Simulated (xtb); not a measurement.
# C2H7InSi (SMILES [InH2][SiH]1CC1) at GFN2-xTB

We compute a geometry optimisation of C2H7InSi. 

The calculation is run with xtb 6.7.1 later snapshot.

5 further runs of the same task are left out: 5 set aside as unsound or not needed.

## 1. The molecule

C2H7InSi: 11 atoms, total charge 0, spin state singlet. SMILES: `[InH2][SiH]1CC1`. All atoms were displaced at random from a relaxed shape. The run starts from this shape.

Bond lengths: In1–Si2 2.589 Å, Si2–C3 1.878 Å, Si2–C4 1.751 Å, C3–C4 1.429 Å, In1–H5 1.806 Å, In1–H6 1.739 Å, Si2–H7 1.468 Å, C3–H8 1.097 Å, C3–H9 1.142 Å, C4–H10 1.098 Å, C4–H11 1.118 Å. Some angles: In1–Si2–C3 111.1°, In1–Si2–C4 114.7°, C3–Si2–C4 46.2°, Si2–C3–C4 62.2°, Si2–C4–C3 71.6°, In1–Si2–H7 123.6°, C3–Si2–H7 116.1°, C4–Si2–H7 119.9°, Si2–In1–H5 126.3°, Si2–In1–H6 127.2°.

## 2. A structure relaxation at GFN2-xTB

The input, struc.tmol:

```
$coord
     -2.731391243273      3.098054803234     -1.484058617452  in
      1.374454502224      0.945959103465      0.080445641125  si
      0.645946183920     -1.892636302858      2.082497086599  c
      1.509569920135     -2.319922276897     -0.440022728119  c
     -3.763484063498      3.370610002189     -4.724674359528  h
     -4.958452378406      4.691641946870      0.333631147303  h
      3.683208497724      2.337629010685      0.731607469149  h
     -1.343746452699     -2.116323184230      2.616817148337  h
      2.083271874310     -2.153531891624      3.671359914923  h
      3.316885088466     -3.290787970685     -0.744986730111  h
      0.079519675324     -3.249232893204     -1.686864025147  h
$end
```

Started as:

```sh
$ xtb struc.tmol -o normal -P 1 | tee xtb.out
```

The program printed:

```text
* xtb version 6.7.1
[...]
          :  # basis functions                  35          :
[...]
          :  # electrons                        22          :
[...]
          :  Hamiltonian                  GFN2-xTB          :
[...]
          :  net charge                          0          :
          :  unpaired electrons                  0          :
[...]
   *** convergence criteria satisfied after 13 iterations ***
[...]
   *** GEOMETRY OPTIMIZATION CONVERGED AFTER 9 ITERATIONS ***
[...]
   *** convergence criteria satisfied after 3 iterations ***
[...]
         ::                     SUMMARY                     ::
         :::::::::::::::::::::::::::::::::::::::::::::::::::::
         :: total energy             -10.701661430116 Eh    ::
         :: gradient norm              0.000355864028 Eh/a0 ::
         :: HOMO-LUMO gap              3.036595445669 eV    ::
         ::.................................................::
         :: SCC energy               -10.826870846512 Eh    ::
         :: -> isotropic ES            0.022229795198 Eh    ::
         :: -> anisotropic ES          0.001612198428 Eh    ::
         :: -> anisotropic XC          0.003889467979 Eh    ::
         :: -> dispersion             -0.006254818703 Eh    ::
         :: repulsion energy           0.125209416396 Eh    ::
         :: add. restraining           0.000000000000 Eh    ::
         :: total charge              -0.000000000000 e     ::
         :::::::::::::::::::::::::::::::::::::::::::::::::::::
[...]
        11        2.0000           -0.3592985              -9.7770 (HOMO)
        12                         -0.2477057              -6.7404 (LUMO)
[...]
     #   Z          covCN         q      C6AA      α(0)
     1  49          2.698     0.090   279.354    31.580
     2  14          3.590     0.402   100.702    19.283
     3   6          3.701    -0.147    23.507     6.933
     4   6          3.701    -0.147    23.516     6.935
     5   1          0.886    -0.127     6.652     4.037
     6   1          0.886    -0.128     6.694     4.050
     7   1          0.915    -0.048     4.056     3.150
     8   1          0.925     0.024     2.677     2.559
     9   1          0.926     0.029     2.606     2.525
    10   1          0.926     0.029     2.606     2.524
    11   1          0.925     0.025     2.662     2.551
[...]
     #   Z sym  total        # sym  WBO       # sym  WBO       # sym  WBO
 ---------------------------------------------------------------------------
     1  49      2.458 --     5      0.733     6      0.733     2      0.684
     2  14      3.438 --     4      0.849     3      0.848     7      0.793
                             1      0.684     5      0.124     6      0.124
     3   6      3.962 --     4      1.020     9      0.984     8      0.972
                             2      0.848
     4   6      3.962 --     3      1.020    10      0.984    11      0.972
                             2      0.849
     5   1      0.983 --     1      0.733     2      0.124
     6   1      0.983 --     1      0.733     2      0.124
     7   1      0.998 --     2      0.793
     8   1      0.999 --     3      0.972
     9   1      0.999 --     3      0.984
    10   1      0.999 --     4      0.984
[...]
molecular dipole:
                 x           y           z       tot (Debye)
 q only:        1.037      -0.076       0.318
   full:        0.822      -0.177       0.279       2.251
molecular quadrupole (traceless):
[...]
          | TOTAL ENERGY              -10.701661430116 Eh   |
          | GRADIENT NORM               0.000355864028 Eh/α |
          | HOMO-LUMO GAP               3.036595445669 eV   |
           -------------------------------------------------
[...]
```

Standard error:

```text
normal termination of xtb
```

Run time: 0.075 s. Hardware: 1 thread of Arm Neoverse V1, shared host.

Steps, from the record of the run:

| step | energy from the first frame kept (eV) |
| --- | --- |
| 0 | 0.0000 |
| 1 | -0.5217 |
| 2 | -0.5947 |
| 3 | -0.5948 |
| 4 | -0.6128 |
| 5 | -0.6133 |
| 6 | -0.6138 |
| 7 | -0.6141 |
| 8 | -0.6142 |

After the run. Bond lengths: In1–Si2 2.579 Å, Si2–C3 1.900 Å, Si2–C4 1.900 Å, C3–C4 1.524 Å, In1–H5 1.774 Å, In1–H6 1.774 Å, Si2–H7 1.474 Å, C3–H8 1.084 Å, C3–H9 1.080 Å, C4–H10 1.080 Å, C4–H11 1.084 Å. Some angles: In1–Si2–C3 112.9°, In1–Si2–C4 113.2°, C3–Si2–C4 47.3°, Si2–C3–C4 66.4°, Si2–C4–C3 66.4°, In1–Si2–H7 127.6°, C3–Si2–H7 114.8°, C4–Si2–H7 114.6°, Si2–In1–H5 125.9°, Si2–In1–H6 125.6°.

## 3. What came out

Level: GFN2-xTB.

| quantity | value |
| --- | --- |
| total energy at the end | -10.70166 Eh |
| dipole moment | 2.25 D |
| HOMO energy | -9.78 eV |
| LUMO energy | -6.74 eV |
| HOMO–LUMO gap | 3.04 eV |
| dispersion energy | -16.42 kJ/mol |
| mean polarisability (D4 model) | 86.1 bohr³ |

What this shows: At the final geometry: Bond lengths: In1–Si2 2.579 Å, Si2–C3 1.900 Å, Si2–C4 1.900 Å, C3–C4 1.524 Å, In1–H5 1.774 Å, In1–H6 1.774 Å, Si2–H7 1.474 Å, C3–H8 1.084 Å, C3–H9 1.080 Å, C4–H10 1.080 Å, C4–H11 1.084 Å. Some angles: In1–Si2–C3 112.9°, In1–Si2–C4 113.2°, C3–Si2–C4 47.3°, Si2–C3–C4 66.4°, Si2–C4–C3 66.4°, In1–Si2–H7 127.6°, C3–Si2–H7 114.8°, C4–Si2–H7 114.6°, Si2–In1–H5 125.9°, Si2–In1–H6 125.6°. The optimisation took 9 steps and changed the energy by -0.614 eV. Mulliken charges run from -0.15 on C4 to +0.40 on Si2.
